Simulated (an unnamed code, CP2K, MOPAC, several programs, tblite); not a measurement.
Energy against volume for MgBr2 (fluorite), at fixed shape and fractional coordinates, computed by several methods (PBE and r2SCAN, where shown, with plane waves in the unnamed code); the cell shown is that of r2SCAN. Space group Fm-3m (No. 225), cubic; conventional cell a = 6.803 Å, 26.23 Å³ an atom. Mg is surrounded by 8 Br at 2.95 Å; Br is surrounded by 4 Mg at 2.95 Å. The calculation is spin-unpolarised, and the structure need not be a phase that has been made. Energies count from each curve's lowest point; fits are third-order Birch-Murnaghan.

```
CELL_PARAMETERS angstrom
0.00000 3.40130 3.40130
3.40130 0.00000 3.40130
3.40130 3.40130 0.00000
ATOMIC_POSITIONS crystal
Mg 0.00000 0.00000 0.00000
Br 0.25000 0.25000 0.25000
Br 0.75000 0.75000 0.75000
```

light PBE (260 eV, its own mesh), on the shape of the cell shown:
```csv
V (Å³/atom),E (meV/atom)
24.134,29.07
25.183,10.24
26.233,4.40
27.282,0.00
28.331,15.73
29.381,22.12
```
The points scatter about a smooth fit, as a low cutoff and a light mesh can make them, so no fit is quoted.

PBE/DZVP (CP2K), on the shape of the cell shown:
```
V (Å³/atom)  E (meV/atom)
     23.085        109.32
     24.659         36.10
     26.233          9.90
     27.807          0.00
     29.381          9.99
```
The points scatter about a smooth fit, so no fit is quoted.

PBE/SZV (CP2K), on the shape of the cell shown:
```
V (Å³/atom)  E (meV/atom)
     23.085        287.83
     24.659        156.43
     26.233         79.22
     27.807         27.08
     29.381          0.00
```
The lowest point is an end point, so the minimum isn't bracketed.

PM7 (MOPAC), on the shape of the cell shown, as a cluster of 96 atoms at the zone centre:

| V (Å³/atom) | E (meV/atom) |
| --- | --- |
| 23.085 | 30.42 |
| 24.659 | 0.00 |
| 26.233 | 12.36 |
| 27.807 | 64.53 |
| 29.381 | 147.39 |

The points scatter about a smooth fit, so no fit is quoted.

Task: GFN2-xTB (tblite), on the shape of the cell shown, as a cluster of 96 atoms at the zone centre, gives

| V (Å³/atom) | E (meV/atom) |
| --- | --- |
| 23.085 | 120.18 |
| 24.659 | 48.27 |
| 26.233 | 11.49 |
| 27.807 | 0.00 |
| 29.381 | 7.92 |

What equilibrium volume and bulk modulus follow?

Result: V₀ = 27.87 Å³ an atom and B₀ = 34 GPa.

Wall time of the runs, where recorded: PBE single point in the unnamed code (6 runs, 3 atoms), 0.25 to 0.35 s each on 2 threads. They ran on Arm Neoverse V2. The times give a sense of scale. The hosts were shared with other jobs. The unnamed code was a development build.
